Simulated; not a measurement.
# MgPdC4N4: what a guessed cell relaxes into, part 4 of 4

The task: take a trial cell of MgPdC4N4 to zero force and stress.

DFT PBE, scalar-relativistic, plane waves, PAW.

## Step 5: A further run, with the input changed

Input file input.yaml:

```yaml
crystal:
  lattice:
    - [3.7888031948, -4.0875921149, 0.0]
    - [3.7888031948, 4.0875921149, 0.0]
    - [0.0, 0.0, 7.5224846337]
  atoms:
    - { symbol: Mg, position: [0.0, 0.0, 0.0] }
    - { symbol: Pd, position: [0.5, 0.5, 0.5] }
    - { symbol: C, position: [0.7929676774, 0.7929676774, 0.7930979423] }
    - { symbol: C, position: [0.2070323226, 0.2070323226, 0.2069020577] }
    - { symbol: C, position: [0.7929676774, 0.7929676774, 0.2069020577] }
    - { symbol: C, position: [0.2070323226, 0.2070323226, 0.7930979423] }
    - { symbol: "N", position: [0.6832079037, 0.6832079037, 0.684491386] }
    - { symbol: "N", position: [0.3167920963, 0.3167920963, 0.315508614] }
    - { symbol: "N", position: [0.6832079037, 0.6832079037, 0.315508614] }
    - { symbol: "N", position: [0.3167920963, 0.3167920963, 0.684491386] }
basis:
  ecutwfc: 420
kpoints:
  mp_grid: { grid: [4, 4, 4] }
hamiltonian:
  xc: pbe
scf:
  occupations: { method: gaussian, width: 0.02 }
  max_iter: 80
output:
  forces: true
  eigenvalues: true
  stress: true
total_charge: -4
```

Run with:

```console
$ dft run input.yaml --threads 1 --pin off --max-ram 2560MiB --backend cpu --events-out ev --progress --plain --runs-dir out
```

Output, cut to the lines that bear on the results:

```text
Warning: RAYON_NUM_THREADS=1 ignored (pool sized by the plan → 1); use --threads N
[...]
Pseudopotentials: kind: paw
Pseudopotential: Mg, paw, valence charge 10, recommended cutoff 420 eV (normal), Mg.paw
Pseudopotential: Pd, paw, valence charge 18, recommended cutoff 420 eV (normal), Pd.paw
Pseudopotential: C, paw, valence charge 4, recommended cutoff 420 eV (normal), C.paw
Pseudopotential: N, paw, valence charge 5, recommended cutoff 420 eV (normal), N.paw
[...]
  atom   5  C      2.37529656    -0.00000000    -2.18332917
  atom   6  C     -2.37529656    -0.00000000     2.18332917
  atom   7  N     -0.23782426     0.00000000    -0.23984366
  atom   8  N      0.23782426     0.00000000     0.23984366
[...]
--- Stress (GPa, compression-positive) ---
        8.615837       0.000000       0.000000
        0.000000      -2.834182       0.000000
        0.000000       0.000000       8.006055
  P = ⅓ Tr σ = 4.5959 GPa (45.959 kbar)
--- Band table (eV; the first three rows and the last of 21) ---
[...]
```

Run time: 7.2 s. Hardware: 1 thread of AMD EPYC 9R45 (Zen 5), shared host; peak memory 0.58 GiB.

## Step 6: Can this result be trusted?

The run converged and reported no error. It gives a largest force of 3.2 eV/Å, far from the sound run.

In the input, total_charge is -4. The typed charge changes the electron count, so this is no longer the system that was meant.

The way back: delete total_charge (the default then holds).

| run | ending | energy change | pressure (GPa) | gap (eV) | force (eV/Å) | cycles | time |
| --- | --- | --- | --- | --- | --- | --- | --- |
| step 4 | converged | - | 0.0 | 3.44 | 0.00 | - | 19 s |
| altered | converged | not comparable | 4.6 | 0.00 | 3.23 | 18 | 7.2 s |

A change of charge puts the total energy on another scale; the pressure goes from 0.0 to 4.6 GPa, the Fermi level moves into a band, so no gap parts filled from empty levels (it was 3.44 eV) and the largest force goes from 0.00 to 3.23 eV/Å. A charged periodic cell is neutralised by a uniform background, so its energy and pressure also depend on the cell's size.

## Step 7: Outcome

The summary covers parts 1 to 4. Changes of volume or cell count from the first structure of part 1.

| quantity | value |
| --- | --- |
| symmetry at the end (tolerance 0.02 Å) | space group Cmmm (No. 65) |
| conventional cell | a = 7.578 Å, b = 8.175 Å, c = 7.522 Å, α = 90.00°, β = 90.00°, γ = 90.00° |
| volume | 23.30 Å³/atom |
| energy over the elements (uncorrected; H, N, O, F and Cl as molecules) | +0.34 eV/atom |
| gap on the mesh | 3.44 eV |

**Reading.** The space group Cmmm (No. 65) is kept, and the volume per atom grows by 5.3 % from the first guess. The formation energy is positive, so the separate elements lie lower. No finished test with a distortion of lower symmetry is shown, so the end may be a saddle point.
